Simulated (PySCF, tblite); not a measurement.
# C7H8Br radical: geometry, infrared bands and EPR parameters

Aim: predict the infrared bands and EPR parameters of C7H8Br radical (`BrC1=C[C@@H]2CC[C]1C2`).

Computed with tblite 0.8.0 and PySCF 2.14.0, with density-fitted response routines of our own, on a single molecule in the gas phase. Atoms are numbered from 0 throughout.

## Step 1: The molecule as given

16 atoms, charge 0, multiplicity 2; geometry from: force field or distance geometry start.

Bonds of the start (Å): Br0–C1 1.83, C1–C2 1.34, C2–C3 1.52, C3–C4 1.54, C4–C5 1.55, C5–C6 1.53, C6–C7 1.52, C6–C1 1.46, C7–C3 1.54, C2–H8 1.08, C3–H9 1.10, C4–H10 1.10, C4–H11 1.10, C5–H12 1.10, C5–H13 1.10, C7–H14 1.10, C7–H15 1.09.

## Step 2: Optimising the geometry with GFN2-xTB

Job settings and geometry (Å):

```
{"job": {"kind": "relax", "xc": "GFN2-xTB", "basis": "xTB"}, "charge": 0, "multiplicity": 2}
Br     2.807000     1.928900    -0.114100
C      1.472500     0.681400    -0.031400
C      1.305300    -0.439700    -0.740300
C      0.004700    -1.055500    -0.256300
C     -1.177200    -0.164800    -0.685900
C     -0.935000     1.151000     0.092400
C      0.325300     0.767800     0.874700
C      0.108500    -0.694200     1.239900
H      1.926500    -0.809200    -1.539100
H     -0.104500    -2.128400    -0.457200
H     -2.140300    -0.604900    -0.405400
H     -1.190700     0.006800    -1.773400
H     -1.767400     1.374000     0.780700
H     -0.765700     2.006300    -0.571700
H     -0.824100    -0.859600     1.801200
H      0.947500    -1.150900     1.774600
```

Run with:

```bash
$ OMP_NUM_THREADS=1 python probes_run.py task.json out
```

One launch serves the whole session: the jobs run in the order shown.

Log:

```text
step      E/eV     max force
  0    -626.95099    1.077
  1    -626.99884    0.585
  2    -627.01402    0.240
  3    -627.01941    0.248
  4    -627.02370    0.169
  5    -627.02733    0.176
  6    -627.02976    0.139
  7    -627.03168    0.110
  8    -627.03347    0.130
  9    -627.03512    0.093
 10    -627.03635    0.079
 11    -627.03720    0.082
 12    -627.03802    0.075
 13    -627.03907    0.085
 14    -627.04039    0.101
 15    -627.04172    0.099
 16    -627.04273    0.073
 17    -627.04342    0.064
 18    -627.04394    0.056
 19    -627.04433    0.046
 20    -627.04466    0.051
 21    -627.04498    0.055
 22    -627.04532    0.049
 23    -627.04560    0.040
 24    -627.04579    0.027
 25    -627.04591    0.024
 26    -627.04601    0.029
 27    -627.04610    0.024
 28    -627.04617    0.018
 29    -627.04623    0.021
 30    -627.04629    0.019
 31    -627.04635    0.019
 32    -627.04638    0.016
 33    -627.04641    0.015
 34    -627.04644    0.017
 35    -627.04648    0.019
 36    -627.04653    0.016
 37    -627.04657    0.013
 38    -627.04659    0.009
```

Relaxation path: (not every step is listed)

| step | energy from step 0 (eV) | largest force (eV/Å) |
| --- | --- | --- |
| 0 | 0.0000 | 1.0765 |
| 1 | -0.0478 | 0.5853 |
| 2 | -0.0630 | 0.2402 |
| 3 | -0.0684 | 0.2483 |
| 4 | -0.0727 | 0.1689 |
| 5 | -0.0763 | 0.1756 |
| 6 | -0.0788 | 0.1395 |
| 7 | -0.0807 | 0.1097 |
| 8 | -0.0825 | 0.1299 |
| 10 | -0.0854 | 0.0791 |
| 12 | -0.0870 | 0.0747 |
| 14 | -0.0894 | 0.1013 |
| 16 | -0.0917 | 0.0731 |
| 18 | -0.0929 | 0.0557 |
| 20 | -0.0937 | 0.0512 |
| 22 | -0.0943 | 0.0485 |
| 24 | -0.0948 | 0.0271 |
| 26 | -0.0950 | 0.0287 |
| 28 | -0.0952 | 0.0181 |
| 30 | -0.0953 | 0.0195 |
| 32 | -0.0954 | 0.0163 |
| 33 | -0.0954 | 0.0154 |
| 34 | -0.0954 | 0.0169 |
| 35 | -0.0955 | 0.0193 |
| 36 | -0.0955 | 0.0162 |
| 37 | -0.0956 | 0.0130 |
| 38 | -0.0956 | 0.0094 |

Close pairs (by a distance rule), those that changed most:

| bond | before (Å) | after (Å) | change (Å) |
| --- | --- | --- | --- |
| Br0–C1 | 1.829 | 1.882 | +0.053 |
| C5–C6 | 1.532 | 1.514 | -0.018 |
| C1–C6 | 1.464 | 1.482 | +0.017 |
| C3–C4 | 1.541 | 1.556 | +0.015 |
| C5–H12 | 1.103 | 1.089 | -0.014 |
| C7–H14 | 1.101 | 1.087 | -0.014 |
| C4–H11 | 1.101 | 1.089 | -0.012 |
| C3–H9 | 1.097 | 1.088 | -0.009 |

The end geometry stands in the next job.

## Step 3: Infrared spectrum with GFN2-xTB

Job settings and geometry (Å):

```
{"job": {"kind": "ir", "xc": "GFN2-xTB", "basis": "xTB"}, "charge": 0, "multiplicity": 2}
Br     2.758965     2.003395    -0.280555
C      1.464490     0.662898    -0.020190
C      1.301345    -0.465712    -0.717598
C      0.012904    -1.081719    -0.224342
C     -1.136999    -0.148601    -0.702717
C     -0.917611     1.149248     0.128571
C      0.317300     0.758718     0.912499
C      0.076713    -0.692356     1.269204
H      1.887467    -0.826025    -1.542989
H     -0.130958    -2.131773    -0.469095
H     -2.102389    -0.600207    -0.479662
H     -1.079271     0.039473    -1.773650
H     -1.762473     1.342487     0.787432
H     -0.751083     2.024692    -0.496233
H     -0.853795    -0.868281     1.803159
H      0.907797    -1.157293     1.794753
```

Log:

```text
mode    cm-1     km/mol
  1     115.5      0.16
  2     192.7      0.10
  3     266.0      0.39
  4     310.5      1.46
  5     392.4      1.11
  6     465.4      1.81
  7     519.1      1.02
  8     658.9      5.35
  9     740.0      7.02
 10     778.1      5.54
 11     792.4     13.58
 12     834.1      4.44
 13     887.1      4.78
 14     945.0      1.05
 15     958.3      1.86
 16     971.3      3.31
 17     989.7      0.38
 18    1007.5      1.96
 19    1036.9      2.44
 20    1066.2     13.93
 21    1094.1      0.89
 22    1133.2      5.29
 23    1153.2      1.20
 24    1167.7      1.39
 25    1173.2      1.43
 26    1208.5      2.69
 27    1238.5      0.89
 28    1253.1      1.36
 29    1265.0      2.56
 30    1284.0      4.77
 31    1470.6      0.75
 32    1476.9      3.93
 33    1494.8      2.45
 34    1573.7     45.42
 35    2993.5      1.07
 36    3001.5     28.81
 37    3007.3     41.35
 38    3010.3     42.19
 39    3019.5     24.86
 40    3022.6     49.25
 41    3026.0     49.38
 42    3131.9     19.01
```

The strongest bands and the atoms that carry them (share of the mass-weighted mode):

| cm⁻¹ | km/mol | atoms |
| --- | --- | --- |
| 1574 | 45.4 | C2 48 %, C1 47 % |
| 3002 | 28.8 | H9 76 % |
| 3007 | 41.4 | H12 53 %, H11 20 %, H10 15 % |
| 3010 | 42.2 | H11 42 %, H10 33 %, H9 11 % |
| 3020 | 24.9 | H13 73 %, H11 10 % |
| 3023 | 49.2 | H15 79 % |
| 3026 | 49.4 | H14 80 %, H15 11 % |
| 3132 | 19.0 | H8 92 % |

## Step 4: g tensor and hyperfine couplings: B3LYP/def2-TZVP-core+pcH-1

Settings changed since step 3:

```diff
@@ -1,2 +1,2 @@
-{"job": {"kind": "ir", "xc": "GFN2-xTB", "basis": "xTB"}, "charge": 0, "multiplicity": 2}
+{"job": {"kind": "epr", "basis": "pcH-1"}, "charge": 0, "multiplicity": 2}
 Br     2.758965     2.003395    -0.280555
```

Level: UKS B3LYP, def2-TZVP-core on Br, pcH-1 on C H, non-relativistic, mean-field spin-orbit, GIAO.

Log:

```text
UKS, coarse grid
  cycle   1  E = -2845.59225390  |g| = 1.59e+00
  cycle   2  E = -2845.56834755  |g| = 6.63e-01
  cycle   3  E = -2845.58362266  |g| = 4.60e-01
  cycle   4  E = -2845.66118549  |g| = 1.22e-01
  cycle   5  E = -2845.66798470  |g| = 3.62e-02
  cycle   6  E = -2845.66859569  |g| = 9.07e-03
  cycle   7  E = -2845.66863484  |g| = 3.40e-03
  cycle   8  E = -2845.66864325  |g| = 9.84e-04
UKS, final grid
  cycle   1  E = -2845.66866309  |g| = 1.21e-03
  cycle   2  E = -2845.66866232  |g| = 1.82e-03
  cycle   3  E = -2845.66866388  |g| = 1.52e-04
  cycle   4  E = -2845.66866390  |g| = 1.29e-04
  cycle   5  E = -2845.66866393  |g| = 6.96e-05
  cycle   6  E = -2845.66866393  |g| = 3.35e-05
  cycle   7  E = -2845.66866394  |g| = 2.05e-05
E = -2845.66866394 Eh   <S^2> = 0.7539 (exact 0.7500)
g shifts (ppm)      1          2          3
  rmc          -162       -162       -162
  gc             26         21         12
  oz_so       -2786       -328        597
  total       -2923       -469        447
hyperfine (MHz)  atom isotope    a_iso     a_fc   dipolar eigenvalues
    0  79Br      21.26      19.51    -16.73     -8.51     25.24
    1   13C     -15.82     -15.62     -9.35     -1.77     11.13
    2   13C      31.17      31.22     -6.28     -3.79     10.06
    3   13C      62.01      61.99     -4.55     -3.03      7.59
    4   13C      28.07      28.09     -5.62     -3.85      9.47
    5   13C       9.27       9.25     -3.57     -2.62      6.19
    6   13C     324.50     324.50    -72.94    -72.11    145.05
    7   13C      -8.31      -8.32     -3.77     -2.19      5.96
    8    1H       6.65       6.66     -3.86     -1.79      5.65
    9    1H       9.79       9.79     -3.10     -1.67      4.77
   10    1H      -0.22      -0.23     -3.40     -1.45      4.85
   11    1H       0.00       0.01     -3.20     -1.38      4.58
   12    1H      23.18      23.18     -5.98     -4.80     10.78
   13    1H       2.08       2.08     -5.67     -3.87      9.55
   14    1H       9.30       9.30     -5.46     -3.90      9.36
   15    1H       9.86       9.86     -5.53     -3.91      9.43
```

Run time: 4.6 min. Hardware: 1 thread of Arm Neoverse V1, shared host; peak memory 1.4 GiB.

Principal g values 1.99940, 2.00185, 2.00277; g(iso) = 2.00134, against 2.00232 for a free electron.

Hyperfine couplings, nucleus by nucleus at this fixed geometry (no averaging over rotations):

| nuclei | isotope | a(iso) (MHz) | a(iso) (G, at g = 2.0023) | largest dipolar term (MHz) |
| --- | --- | --- | --- | --- |
| C6 | 13C | 324.5 | 115.8 | 145.1 |
| C3 | 13C | 62.0 | 22.1 | 7.6 |
| C2 | 13C | 31.2 | 11.1 | 10.1 |
| C4 | 13C | 28.1 | 10.0 | 9.5 |
| H12 | 1H | 23.2 | 8.3 | 10.8 |
| Br0 | 79Br | 21.3 | 7.6 | 25.2 |
| C1 | 13C | -15.8 | -5.6 | 11.1 |
| H15 | 1H | 9.9 | 3.5 | 9.4 |
| H9 | 1H | 9.8 | 3.5 | 4.8 |
| H14 | 1H | 9.3 | 3.3 | 9.4 |
| C5 | 13C | 9.3 | 3.3 | 6.2 |
| C7 | 13C | -8.3 | -3.0 | 6.0 |
| H8 | 1H | 6.7 | 2.4 | 5.6 |
| H13 | 1H | 2.1 | 0.7 | 9.5 |

Mulliken spin populations:

Br0 0.01; C1 -0.06; C2 0.08; C3 0.03; C4 0.06; C5 -0.04; C6 0.94; C7 -0.04; H8 0.00; H9 0.01; H10 0.00; H11 0.00; H12 0.01; H13 0.00; H14 0.00; H15 0.00

In first order the couplings over 0.8 MHz of 1H, 79Br give 256 distinct lines over 44.5 G.

Orbitals, density, ELF and potential are computed afterwards from the orbital file.

ELF in a plane through or near 5 of the atoms.

Values, 10 rows by 14 columns:
```
0.00 0.00 0.00 0.00 0.00 0.00 0.00 0.00 0.00 0.00 0.00 0.00 0.00 0.00
0.00 0.00 0.01 0.05 0.04 0.00 0.00 0.07 0.03 0.00 0.00 0.00 0.00 0.00
0.00 0.02 0.39 0.72 0.63 0.02 0.41 0.99 0.83 0.03 0.00 0.00 0.00 0.00
0.00 0.25 0.82 0.87 0.67 0.08 0.09 0.84 0.52 0.08 0.01 0.00 0.00 0.00
0.00 0.32 0.82 0.78 0.26 0.68 0.10 0.31 0.84 0.39 0.23 0.01 0.00 0.00
0.00 0.03 0.11 0.03 0.23 0.28 0.61 0.71 0.45 0.99 0.99 0.16 0.00 0.00
0.00 0.00 0.00 0.04 0.63 0.63 0.80 0.17 0.45 0.10 0.34 0.00 0.00 0.00
0.00 0.00 0.00 0.01 0.08 0.06 0.28 0.99 0.96 0.02 0.00 0.00 0.00 0.00
0.00 0.00 0.00 0.00 0.00 0.00 0.02 0.39 0.22 0.00 0.00 0.00 0.00 0.00
0.00 0.00 0.00 0.00 0.00 0.00 0.00 0.00 0.00 0.00 0.00 0.00 0.00 0.00
```
The map spans 11.3 Å across and 9.6 Å up, centred on the molecule. Atoms in the plane (x, y in Å): C2 (-1.3, -0.6), C3 (0.1, -1.0), C4 (1.0, 0.2), H9 (0.4, -2.0), H10 (2.1, -0.1).

On the surface of density 0.002 e/bohr³ the electrostatic potential runs from -0.63 V near Br0 to 0.87 V near H8.

The spin density lies nearest to C6 73 %.

## Step 5: What came out

| quantity | value |
| --- | --- |
| strongest single infrared mode (GFN2-xTB) | 3026 cm⁻¹, 49 km/mol |
| zero-point energy (GFN2-xTB) | 80.2 kcal/mol |
| g(iso) (B3LYP) | 2.00134 |
| ⟨S²⟩ | 0.754 (exact 0.75) |
| largest a(iso) | 13C on C6, 324.5 MHz |
| potential on the surface of density 0.002 e/bohr³, 1st and 99th percentile | -0.63 V and 0.87 V |

What this shows: The optimisation took 38 steps and gained 0.096 eV; among the close pairs (by a distance rule), Br0–C1 changed most, from 1.829 to 1.882 Å. All 42 modes are real, so the xTB geometry is a minimum. GFN2-xTB is a fitted tight-binding method: band positions and strengths are rough. Its intensities can rank the bands wrongly. Most of the unpaired spin sits on C6 (0.94 e). The isotropic g lies 1.0 ppt below the free-electron value. The hyperfine terms hold no scalar relativity, which the heavier nuclei need. The conformer search found further structures of the same energy, which may be mirror or relabelled copies of this one.
